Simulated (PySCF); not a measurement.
# CH₉ClSi₃: core binding energies at several levels of theory, part 2 of 4

PySCF 2.14.0. Atoms count from 0. Earlier steps stand in the parts before.

## 5. X-ray photoelectron lines: PBE0, X2C

Job settings and geometry (Å):

```
{"job": {"kind": "xps", "xc": "PBE0"}, "charge": 0, "multiplicity": 1}
Si    -1.874641     0.960511     0.175280
Si     0.082532    -0.047811    -0.633566
Si     1.969663     0.953376     0.340824
C      0.021774    -1.890884    -0.158322
Cl    -1.531923    -2.603879    -0.700221
H     -3.070224     0.584957    -0.635062
H     -1.723772     2.449117     0.156022
H     -2.074542     0.524952     1.592596
H      0.159637     0.061009    -2.123874
H      1.843584     0.905716     1.831307
H      2.065781     2.382737    -0.087038
H      3.227967     0.244429    -0.051366
H      0.836383    -2.463688    -0.624090
H      0.087098    -2.024153     0.931442
```

Level: delta-SCF UKS PBE0, pcX-2 on the ionised atom, pcseg-1 elsewhere, spin-free X2C.

Standard output:

```text
ground state, core basis on atom 0 (Si), 173 functions
  cycle   1  E = -1374.54764530  |g| = 1.96e-01
  cycle   2  E = -1374.55144279  |g| = 1.65e-01
  cycle   3  E = -1374.55995253  |g| = 4.03e-02
  cycle   4  E = -1374.56034561  |g| = 1.69e-02
  cycle   5  E = -1374.56042214  |g| = 3.25e-03
  cycle   6  E = -1374.56042282  |g| = 4.16e-04
  E(ground) = -1374.56003398 Eh
hole in Si 1s of atom 0
  cycle   1  E = -1305.70386420  |g| = 4.38e+00
  cycle   2  E = -1306.16497786  |g| = 1.86e+00
  cycle   3  E = -1306.66732740  |g| = 4.71e-01
  cycle   4  E = -1306.77702902  |g| = 1.63e-01
  cycle   5  E = -1306.79398605  |g| = 4.55e-02
  cycle   6  E = -1306.79503590  |g| = 1.15e-02
  cycle   7  E = -1306.79510791  |g| = 2.78e-03
  cycle   8  E = -1306.79511136  |g| = 3.99e-04
  E(ion) = -1306.79467171 Eh   <S^2> = 0.7520   hole on atom = 1.000   binding energy = 1843.989 eV
hole in Si 2p of atom 0
  cycle   1  E = -1370.31318594  |g| = 1.22e+00
  cycle   2  E = -1370.37057330  |g| = 9.02e-01
  cycle   3  E = -1370.64152051  |g| = 1.25e-01
  cycle   4  E = -1370.65112928  |g| = 5.62e-02
  cycle   5  E = -1370.65288800  |g| = 2.23e-02
  cycle   6  E = -1370.65316032  |g| = 3.08e-03
  cycle   7  E = -1370.65316573  |g| = 7.69e-04
  cycle   8  E = -1370.65316609  |g| = 3.15e-04
  E(ion) = -1370.65277477 Eh   <S^2> = 0.7535   hole on atom = 1.002   binding energy = 106.322 eV
  2p3/2 = 106.109 eV   2p1/2 = 106.724 eV
ground state, core basis on atom 1 (Si), 173 functions
  cycle   1  E = -1374.56158878  |g| = 2.07e-01
  cycle   2  E = -1374.56162813  |g| = 2.04e-02
  cycle   3  E = -1374.56162632  |g| = 1.55e-02
  cycle   4  E = -1374.56167879  |g| = 3.28e-03
  cycle   5  E = -1374.56168061  |g| = 6.23e-04
  cycle   6  E = -1374.56168118  |g| = 3.85e-05
  E(ground) = -1374.56110493 Eh
hole in Si 1s of atom 1
  cycle   1  E = -1305.69708539  |g| = 4.39e+00
  cycle   2  E = -1305.95435702  |g| = 1.99e+00
  cycle   3  E = -1306.52766422  |g| = 6.49e-01
  cycle   4  E = -1306.76968868  |g| = 2.18e-01
  cycle   5  E = -1306.80083374  |g| = 5.26e-02
  cycle   6  E = -1306.80207135  |g| = 2.05e-02
  cycle   7  E = -1306.80229597  |g| = 3.23e-03
  cycle   8  E = -1306.80230183  |g| = 5.95e-04
  cycle   9  E = -1306.80230297  |g| = 1.98e-04
  E(ion) = -1306.80173367 Eh   <S^2> = 0.7521   hole on atom = 1.000   binding energy = 1843.826 eV
hole in Si 2p of atom 1
  cycle   1  E = -1370.30740740  |g| = 1.23e+00
  cycle   2  E = -1370.23010310  |g| = 1.04e+00
  cycle   3  E = -1370.63218739  |g| = 1.92e-01
  cycle   4  E = -1370.65669170  |g| = 6.27e-02
  cycle   5  E = -1370.65873755  |g| = 2.97e-02
  cycle   6  E = -1370.65922406  |g| = 3.05e-03
  cycle   7  E = -1370.65923173  |g| = 1.03e-03
  cycle   8  E = -1370.65923243  |g| = 3.49e-04
  E(ion) = -1370.65864713 Eh   <S^2> = 0.7531   hole on atom = 1.002   binding energy = 106.191 eV
  2p3/2 = 105.994 eV   2p1/2 = 106.610 eV
ground state, core basis on atom 3 (C), 162 functions
  cycle   1  E = -1374.49922907  |g| = 5.93e-02
  cycle   2  E = -1374.49916838  |g| = 2.38e-02
  cycle   3  E = -1374.49917118  |g| = 2.37e-02
  cycle   4  E = -1374.49932129  |g| = 1.49e-03
  cycle   5  E = -1374.49931883  |g| = 1.65e-04
  E(ground) = -1374.49892989 Eh
hole in C 1s of atom 3
  cycle   1  E = -1363.21606685  |g| = 1.52e+00
  cycle   2  E = -1362.05188649  |g| = 2.02e+00
  cycle   3  E = -1363.72170979  |g| = 3.67e-01
  cycle   4  E = -1363.79013979  |g| = 9.46e-02
  cycle   5  E = -1363.79560933  |g| = 2.77e-02
  cycle   6  E = -1363.79606790  |g| = 5.98e-03
  cycle   7  E = -1363.79611601  |g| = 3.77e-03
  cycle   8  E = -1363.79613444  |g| = 1.27e-03
  cycle   9  E = -1363.79613974  |g| = 3.84e-04
  E(ion) = -1363.79574618 Eh   <S^2> = 0.7684   hole on atom = 1.000   binding energy = 291.248 eV
ground state, core basis on atom 4 (Cl), 173 functions
  cycle   1  E = -1374.68416929  |g| = 3.25e-01
  cycle   2  E = -1374.68425715  |g| = 3.86e-02
  cycle   3  E = -1374.68419821  |g| = 3.22e-02
  cycle   4  E = -1374.68439181  |g| = 8.40e-03
  cycle   5  E = -1374.68440795  |g| = 1.16e-03
  cycle   6  E = -1374.68440940  |g| = 9.75e-05
  E(ground) = -1374.68373815 Eh
hole in Cl 1s of atom 4
  cycle   1  E = -1269.59785314  |g| = 5.51e+00
  cycle   2  E = -1269.71694868  |g| = 2.19e+00
  cycle   3  E = -1270.26185517  |g| = 1.01e+00
  cycle   4  E = -1270.81724517  |g| = 2.23e-01
  cycle   5  E = -1270.84206818  |g| = 1.31e-01
  cycle   6  E = -1270.85061309  |g| = 2.13e-02
  cycle   7  E = -1270.85089487  |g| = 7.26e-03
  cycle   8  E = -1270.85093489  |g| = 1.22e-03
  cycle   9  E = -1270.85093673  |g| = 3.01e-04
  E(ion) = -1270.85015616 Eh   <S^2> = 0.7514   hole on atom = 1.000   binding energy = 2825.456 eV
hole in Cl 2p of atom 4
  cycle   1  E = -1366.64807002  |g| = 1.65e+00
  cycle   2  E = -1366.41650708  |g| = 1.33e+00
  cycle   3  E = -1367.00311622  |g| = 4.04e-01
  cycle   4  E = -1367.10760452  |g| = 1.20e-01
  cycle   5  E = -1367.11398421  |g| = 5.84e-02
  cycle   6  E = -1367.11560497  |g| = 9.58e-03
  cycle   7  E = -1367.11567637  |g| = 1.95e-03
  cycle   8  E = -1367.11568080  |g| = 5.54e-04
  cycle   9  E = -1367.11568127  |g| = 2.30e-04
  E(ion) = -1367.11493427 Eh   <S^2> = 0.7537   hole on atom = 1.001   binding energy = 205.958 eV
  2p3/2 = 205.246 eV   2p1/2 = 206.899 eV
```

Wall time 60 s (1 thread of Arm Neoverse V2, shared host); peak memory 0.77 GiB.

The holes in one table. −ε is the ground-state orbital energy:

```csv
hole,stands for,environment,ΔSCF (eV; 2p as the shell's mean),−ε (eV),⟨S²⟩
Si1s on Si0,"Si0, Si2","silicon bonded to Si, 3 H",1843.99,1806.6,0.752
Si2p on Si0,"Si0, Si2","silicon bonded to Si, 3 H",106.31,99.6,0.753
Si1s on Si1,Si1,"silicon bonded to C, 2 Si, H",1843.83,1806.9,0.752
Si2p on Si1,Si1,"silicon bonded to C, 2 Si, H",106.20,99.8,0.753
C1s on C3,C3,sp3 CH2 bonded to Cl and Si,291.25,280.1,0.768
Cl1s on Cl4,Cl4,chlorine bonded to C,2825.46,2777.1,0.751
Cl2p on Cl4,Cl4,chlorine bonded to C,205.80,197.4,0.754
```

Each hole run stands for the others of its class of like atoms.

With the spin-orbit splitting: Si0 2p3/2 106.11, 2p1/2 106.72 eV; Si1 2p3/2 105.99, 2p1/2 106.61 eV; Cl4 2p3/2 205.25, 2p1/2 206.90 eV. The table gives each 2p level as the mean over the whole 2p shell (two parts 2p3/2, one part 2p1/2), which differs a little from the single hole in the log.

## 6. X-ray photoelectron lines: PBE, X2C

The job, as its differences from that of step 5:

```diff
@@ -1,2 +1,2 @@
-{"job": {"kind": "xps", "xc": "PBE0"}, "charge": 0, "multiplicity": 1}
+{"job": {"kind": "xps", "xc": "PBE"}, "charge": 0, "multiplicity": 1}
 Si    -1.874641     0.960511     0.175280
```

Method: delta-SCF UKS PBE, pcX-2 on the ionised atom, pcseg-1 elsewhere, spin-free X2C.

Standard output:

```text
ground state, core basis on atom 0 (Si), 173 functions
  cycle   1  E = -1374.41532387  |g| = 2.46e-01
  cycle   2  E = -1374.41242927  |g| = 2.71e-01
  cycle   3  E = -1374.43367920  |g| = 7.24e-02
  cycle   4  E = -1374.43505466  |g| = 2.70e-02
  cycle   5  E = -1374.43526120  |g| = 7.46e-03
  cycle   6  E = -1374.43528011  |g| = 1.40e-03
  cycle   7  E = -1374.43528036  |g| = 2.27e-04
  E(ground) = -1374.43473636 Eh
hole in Si 1s of atom 0
  cycle   1  E = -1305.61114825  |g| = 4.42e+00
  cycle   2  E = -1303.35270871  |g| = 2.96e+00
  cycle   3  E = -1298.72887013  |g| = 2.26e+00
  cycle   4  E = -1301.71704433  |g| = 2.02e+00
  cycle   5  E = -1306.66435485  |g| = 2.54e-01
  cycle   6  E = -1306.67905114  |g| = 2.08e-01
  cycle   7  E = -1306.70911243  |g| = 6.18e-02
  cycle   8  E = -1306.71116566  |g| = 2.51e-02
  cycle   9  E = -1306.71155223  |g| = 1.28e-02
  cycle  10  E = -1306.71166050  |g| = 2.13e-03
  cycle  11  E = -1306.71166411  |g| = 6.68e-04
  cycle  12  E = -1306.71166316  |g| = 1.10e-04
  E(ion) = -1306.71105495 Eh   <S^2> = 0.7515   hole on atom = 1.000   binding energy = 1842.855 eV
hole in Si 2p of atom 0
  cycle   1  E = -1370.19650949  |g| = 1.23e+00
  cycle   2  E = -1369.64540691  |g| = 1.39e+00
  cycle   3  E = -1370.45202197  |g| = 3.23e-01
  cycle   4  E = -1370.52487428  |g| = 1.54e-01
  cycle   5  E = -1370.53493352  |g| = 9.42e-02
  cycle   6  E = -1370.53985131  |g| = 1.34e-02
  cycle   7  E = -1370.53997049  |g| = 3.17e-03
  cycle   8  E = -1370.53997972  |g| = 1.27e-03
  cycle   9  E = -1370.53997980  |g| = 2.63e-04
  E(ion) = -1370.53943181 Eh   <S^2> = 0.7521   hole on atom = 1.002   binding energy = 105.997 eV
  2p3/2 = 105.779 eV   2p1/2 = 106.402 eV
ground state, core basis on atom 1 (Si), 173 functions
  cycle   1  E = -1374.43605730  |g| = 2.66e-01
  cycle   2  E = -1374.43603245  |g| = 3.76e-02
  cycle   3  E = -1374.43586407  |g| = 3.79e-02
  cycle   4  E = -1374.43622670  |g| = 1.04e-02
  cycle   5  E = -1374.43625575  |g| = 2.68e-03
  cycle   6  E = -1374.43625873  |g| = 2.10e-04
  E(ground) = -1374.43544782 Eh
hole in Si 1s of atom 1
  cycle   1  E = -1305.60479018  |g| = 4.42e+00
  cycle   2  E = -1304.90357774  |g| = 2.59e+00
  cycle   3  E = -1305.59170296  |g| = 1.20e+00
  cycle   4  E = -1306.55163067  |g| = 4.97e-01
  cycle   5  E = -1306.68570266  |g| = 2.46e-01
  cycle   6  E = -1306.71559256  |g| = 7.66e-02
  cycle   7  E = -1306.71862226  |g| = 1.60e-02
  cycle   8  E = -1306.71879783  |g| = 4.35e-03
  cycle   9  E = -1306.71881191  |g| = 1.07e-03
  cycle  10  E = -1306.71881313  |g| = 2.24e-04
  E(ion) = -1306.71801440 Eh   <S^2> = 0.7516   hole on atom = 1.000   binding energy = 1842.685 eV
hole in Si 2p of atom 1
  cycle   1  E = -1370.19136462  |g| = 1.24e+00
  cycle   2  E = -1369.53801524  |g| = 1.50e+00
  cycle   3  E = -1370.44027274  |g| = 3.71e-01
  cycle   4  E = -1370.53060101  |g| = 1.56e-01
  cycle   5  E = -1370.54043515  |g| = 9.74e-02
  cycle   6  E = -1370.54589242  |g| = 1.14e-02
  cycle   7  E = -1370.54597070  |g| = 3.30e-03
  cycle   8  E = -1370.54597872  |g| = 8.90e-04
  cycle   9  E = -1370.54597873  |g| = 1.93e-04
  E(ion) = -1370.54515723 Eh   <S^2> = 0.7519   hole on atom = 1.002   binding energy = 105.860 eV
  2p3/2 = 105.663 eV   2p1/2 = 106.286 eV
ground state, core basis on atom 3 (C), 162 functions
  cycle   1  E = -1374.37275180  |g| = 7.40e-02
  cycle   2  E = -1374.37242523  |g| = 4.09e-02
  cycle   3  E = -1374.37224813  |g| = 4.86e-02
  cycle   4  E = -1374.37289010  |g| = 4.52e-03
  cycle   5  E = -1374.37289511  |g| = 5.62e-04
  cycle   6  E = -1374.37289337  |g| = 9.81e-05
  E(ground) = -1374.37232887 Eh
hole in C 1s of atom 3
  cycle   1  E = -1363.10441440  |g| = 1.53e+00
  cycle   2  E = -1359.96717568  |g| = 2.63e+00
  cycle   3  E = -1363.42407775  |g| = 5.95e-01
  cycle   4  E = -1363.62033252  |g| = 3.12e-01
  cycle   5  E = -1363.67366604  |g| = 1.45e-01
  cycle   6  E = -1363.68532097  |g| = 3.11e-02
  cycle   7  E = -1363.68597645  |g| = 6.65e-03
  cycle   8  E = -1363.68600418  |g| = 1.74e-03
  cycle   9  E = -1363.68600755  |g| = 4.86e-04
  E(ion) = -1363.68544961 Eh   <S^2> = 0.7642   hole on atom = 1.000   binding energy = 290.805 eV
ground state, core basis on atom 4 (Cl), 173 functions
  cycle   1  E = -1374.55999044  |g| = 4.15e-01
  cycle   2  E = -1374.56002583  |g| = 5.61e-02
  cycle   3  E = -1374.55965754  |g| = 5.76e-02
  cycle   4  E = -1374.56022800  |g| = 1.93e-02
  cycle   5  E = -1374.56032814  |g| = 3.88e-03
  cycle   6  E = -1374.56033031  |g| = 4.59e-04
  E(ground) = -1374.55942407 Eh
hole in Cl 1s of atom 4
  cycle   1  E = -1269.51849614  |g| = 5.56e+00
  cycle   2  E = -1268.76510454  |g| = 2.63e+00
  cycle   3  E = -1258.90171059  |g| = 3.36e+00
  cycle   4  E = -1270.70991441  |g| = 3.56e-01
  cycle   5  E = -1270.64476824  |g| = 5.00e-01
  cycle   6  E = -1270.77943773  |g| = 4.38e-02
  cycle   7  E = -1270.78036666  |g| = 3.70e-02
  cycle   8  E = -1270.78145073  |g| = 5.53e-03
  cycle   9  E = -1270.78146904  |g| = 1.43e-03
  cycle  10  E = -1270.78147099  |g| = 2.62e-04
  E(ion) = -1270.78041461 Eh   <S^2> = 0.7511   hole on atom = 1.000   binding energy = 2823.971 eV
hole in Cl 2p of atom 4
  cycle   1  E = -1366.53546708  |g| = 1.67e+00
  cycle   2  E = -1365.37647984  |g| = 1.76e+00
  cycle   3  E = -1366.55634533  |g| = 7.99e-01
  cycle   4  E = -1366.98347935  |g| = 2.00e-01
  cycle   5  E = -1366.99632239  |g| = 1.45e-01
  cycle   6  E = -1367.00633254  |g| = 3.22e-02
  cycle   7  E = -1367.00712257  |g| = 6.76e-03
  cycle   8  E = -1367.00716173  |g| = 1.41e-03
  cycle   9  E = -1367.00716330  |g| = 4.60e-04
  E(ion) = -1367.00615005 Eh   <S^2> = 0.7522   hole on atom = 1.001   binding energy = 205.535 eV
  2p3/2 = 204.775 eV   2p1/2 = 206.448 eV
```

Wall time 28 s (1 thread of Arm Neoverse V2, shared host); peak memory 0.6 GiB.

Binding energies by hole, beside the orbital energy of the ground state; the difference holds orbital relaxation and, for a density functional, its self-interaction error:

```csv
hole,stands for,environment,ΔSCF (eV; 2p as the shell's mean),−ε (eV),⟨S²⟩
Si1s on Si0,"Si0, Si2","silicon bonded to Si, 3 H",1842.86,1783.5,0.752
Si2p on Si0,"Si0, Si2","silicon bonded to Si, 3 H",105.99,94.1,0.752
Si1s on Si1,Si1,"silicon bonded to C, 2 Si, H",1842.69,1783.7,0.752
Si2p on Si1,Si1,"silicon bonded to C, 2 Si, H",105.87,94.3,0.752
C1s on C3,C3,sp3 CH2 bonded to Cl and Si,290.80,270.8,0.764
Cl1s on Cl4,Cl4,chlorine bonded to C,2823.97,2748.4,0.751
Cl2p on Cl4,Cl4,chlorine bonded to C,205.33,190.1,0.752
```

Each hole run stands for the others of its class of like atoms.

With the spin-orbit splitting: Si0 2p3/2 105.78, 2p1/2 106.40 eV; Si1 2p3/2 105.66, 2p1/2 106.29 eV; Cl4 2p3/2 204.77, 2p1/2 206.45 eV. The table gives each 2p level as the mean over the whole 2p shell (two parts 2p3/2, one part 2p1/2), which differs a little from the single hole in the log.

## 7. Core-electron binding energies: HF, X2C

The job, as its differences from that of step 6:

```diff
@@ -1,2 +1,2 @@
-{"job": {"kind": "xps", "xc": "PBE"}, "charge": 0, "multiplicity": 1}
+{"job": {"kind": "xps", "xc": "HF"}, "charge": 0, "multiplicity": 1}
 Si    -1.874641     0.960511     0.175280
```

With the program's defaults for keys left out, this is: delta-SCF UKS HF, pcX-2 on the ionised atom, pcseg-1 elsewhere, spin-free X2C.

Standard output:

```text
ground state, core basis on atom 0 (Si), 173 functions
  cycle   1  E = -1372.20835323  |g| = 4.35e-01
  cycle   2  E = -1372.28092027  |g| = 2.18e-01
  cycle   3  E = -1372.29480022  |g| = 5.48e-02
  cycle   4  E = -1372.29657729  |g| = 1.02e-02
  cycle   5  E = -1372.29663393  |g| = 2.71e-03
  cycle   6  E = -1372.29663946  |g| = 7.57e-04
  cycle   7  E = -1372.29663993  |g| = 1.89e-04
  E(ground) = -1372.29663993 Eh
hole in Si 1s of atom 0
  cycle   1  E = -1303.35551283  |g| = 4.32e+00
  cycle   2  E = -1304.31665205  |g| = 1.01e+00
  cycle   3  E = -1304.41754358  |g| = 7.83e-02
  cycle   4  E = -1304.41920863  |g| = 1.34e-02
  cycle   5  E = -1304.41933615  |g| = 5.02e-03
  cycle   6  E = -1304.41937195  |g| = 2.69e-03
  cycle   7  E = -1304.41938595  |g| = 1.56e-03
  cycle   8  E = -1304.41939361  |g| = 6.96e-04
  cycle   9  E = -1304.41939528  |g| = 2.39e-04
  E(ion) = -1304.41939528 Eh   <S^2> = 0.7553   hole on atom = 1.000   binding energy = 1847.034 eV
hole in Si 2p of atom 0
  cycle   1  E = -1368.06645231  |g| = 1.20e+00
  cycle   2  E = -1368.36720584  |g| = 3.97e-01
  cycle   3  E = -1368.39609735  |g| = 2.71e-02
  cycle   4  E = -1368.39668996  |g| = 1.06e-02
  cycle   5  E = -1368.39684080  |g| = 5.88e-03
  cycle   6  E = -1368.39691471  |g| = 3.21e-03
  cycle   7  E = -1368.39694021  |g| = 1.56e-03
  cycle   8  E = -1368.39694770  |g| = 5.44e-04
  cycle   9  E = -1368.39694849  |g| = 1.52e-04
  E(ion) = -1368.39694849 Eh   <S^2> = 0.7619   hole on atom = 1.002   binding energy = 106.116 eV
  2p3/2 = 105.921 eV   2p1/2 = 106.515 eV
ground state, core basis on atom 1 (Si), 173 functions
  cycle   1  E = -1372.29838114  |g| = 7.24e-02
  cycle   2  E = -1372.29855352  |g| = 5.70e-03
  cycle   3  E = -1372.29856157  |g| = 1.35e-03
  cycle   4  E = -1372.29856249  |g| = 5.83e-04
  cycle   5  E = -1372.29856267  |g| = 1.65e-04
  E(ground) = -1372.29856267 Eh
hole in Si 1s of atom 1
  cycle   1  E = -1303.35215645  |g| = 4.32e+00
  cycle   2  E = -1304.29801627  |g| = 1.05e+00
  cycle   3  E = -1304.42689210  |g| = 1.04e-01
  cycle   4  E = -1304.43111890  |g| = 2.24e-02
  cycle   5  E = -1304.43142877  |g| = 5.47e-03
  cycle   6  E = -1304.43147224  |g| = 2.76e-03
  cycle   7  E = -1304.43148516  |g| = 1.65e-03
  cycle   8  E = -1304.43149337  |g| = 7.84e-04
  cycle   9  E = -1304.43149562  |g| = 2.78e-04
  E(ion) = -1304.43149562 Eh   <S^2> = 0.7554   hole on atom = 1.000   binding energy = 1846.757 eV
hole in Si 2p of atom 1
  cycle   1  E = -1368.06199578  |g| = 1.21e+00
  cycle   2  E = -1368.35767029  |g| = 4.40e-01
  cycle   3  E = -1368.40557656  |g| = 3.47e-02
  cycle   4  E = -1368.40647431  |g| = 1.37e-02
  cycle   5  E = -1368.40667561  |g| = 6.20e-03
  cycle   6  E = -1368.40675035  |g| = 3.40e-03
  cycle   7  E = -1368.40677767  |g| = 1.62e-03
  cycle   8  E = -1368.40678654  |g| = 5.64e-04
  cycle   9  E = -1368.40678746  |g| = 2.33e-04
  E(ion) = -1368.40678746 Eh   <S^2> = 0.7640   hole on atom = 1.002   binding energy = 105.901 eV
  2p3/2 = 105.698 eV   2p1/2 = 106.291 eV
ground state, core basis on atom 3 (C), 162 functions
  cycle   1  E = -1372.23543294  |g| = 3.02e-02
  cycle   2  E = -1372.23556533  |g| = 6.36e-03
  cycle   3  E = -1372.23557530  |g| = 3.02e-03
  cycle   4  E = -1372.23557800  |g| = 4.77e-04
  E(ground) = -1372.23557800 Eh
hole in C 1s of atom 3
  cycle   1  E = -1360.93910318  |g| = 1.49e+00
  cycle   2  E = -1361.21259189  |g| = 9.21e-01
  cycle   3  E = -1361.50846059  |g| = 1.39e-01
  cycle   4  E = -1361.51764412  |g| = 2.71e-02
  cycle   5  E = -1361.51852191  |g| = 1.67e-02
  cycle   6  E = -1361.51924118  |g| = 1.00e-02
  cycle   7  E = -1361.51965579  |g| = 4.58e-03
  cycle   8  E = -1361.51974308  |g| = 2.29e-03
  cycle   9  E = -1361.51976296  |g| = 1.16e-03
  cycle  10  E = -1361.51976814  |g| = 3.50e-04
  E(ion) = -1361.51976814 Eh   <S^2> = 0.8178   hole on atom = 1.000   binding energy = 291.592 eV
ground state, core basis on atom 4 (Cl), 173 functions
  cycle   1  E = -1372.41698053  |g| = 1.17e-01
  cycle   2  E = -1372.41719080  |g| = 1.21e-02
  cycle   3  E = -1372.41720573  |g| = 4.06e-03
  cycle   4  E = -1372.41720932  |g| = 1.16e-03
  cycle   5  E = -1372.41720990  |g| = 4.11e-04
  E(ground) = -1372.41720990 Eh
hole in Cl 1s of atom 4
  cycle   1  E = -1267.21220482  |g| = 5.42e+00
  cycle   2  E = -1268.31034983  |g| = 1.16e+00
  cycle   3  E = -1268.43429291  |g| = 1.16e-01
  cycle   4  E = -1268.43762486  |g| = 2.17e-02
  cycle   5  E = -1268.43785828  |g| = 6.12e-03
  cycle   6  E = -1268.43789605  |g| = 2.47e-03
  cycle   7  E = -1268.43790458  |g| = 8.75e-04
  cycle   8  E = -1268.43790605  |g| = 3.72e-04
  E(ion) = -1268.43790605 Eh   <S^2> = 0.7530   hole on atom = 1.000   binding energy = 2829.421 eV
hole in Cl 2p of atom 4
  cycle   1  E = -1364.39433202  |g| = 1.63e+00
  cycle   2  E = -1364.79839453  |g| = 5.67e-01
  cycle   3  E = -1364.85138573  |g| = 3.48e-02
  cycle   4  E = -1364.85237122  |g| = 1.51e-02
  cycle   5  E = -1364.85260599  |g| = 7.69e-03
  cycle   6  E = -1364.85269778  |g| = 3.53e-03
  cycle   7  E = -1364.85272283  |g| = 1.62e-03
  cycle   8  E = -1364.85272977  |g| = 6.04e-04
  cycle   9  E = -1364.85273077  |g| = 1.73e-04
  E(ion) = -1364.85273077 Eh   <S^2> = 0.7641   hole on atom = 1.001   binding energy = 205.840 eV
  2p3/2 = 205.278 eV   2p1/2 = 206.884 eV
```

It took 38 s on 1 thread of Arm Neoverse V2, shared host; peak memory 0.65 GiB.

The holes in one table. −ε is the ground-state orbital energy:

```csv
hole,stands for,environment,ΔSCF (eV; 2p as the shell's mean),−ε (eV),⟨S²⟩
Si1s on Si0,"Si0, Si2","silicon bonded to Si, 3 H",1847.03,1876.0,0.755
Si2p on Si0,"Si0, Si2","silicon bonded to Si, 3 H",106.12,115.1,0.762
Si1s on Si1,Si1,"silicon bonded to C, 2 Si, H",1846.76,1876.1,0.755
Si2p on Si1,Si1,"silicon bonded to C, 2 Si, H",105.90,115.3,0.764
C1s on C3,C3,sp3 CH2 bonded to Cl and Si,291.59,307.4,0.818
Cl1s on Cl4,Cl4,chlorine bonded to C,2829.42,2862.8,0.753
Cl2p on Cl4,Cl4,chlorine bonded to C,205.81,218.3,0.764
```

Each hole run stands for the others of its class of like atoms.

With the spin-orbit splitting: Si0 2p3/2 105.92, 2p1/2 106.52 eV; Si1 2p3/2 105.70, 2p1/2 106.29 eV; Cl4 2p3/2 205.28, 2p1/2 206.88 eV. The table gives each 2p level as the mean over the whole 2p shell (two parts 2p3/2, one part 2p1/2), which differs a little from the single hole in the log.

[end of part 2 of 4]
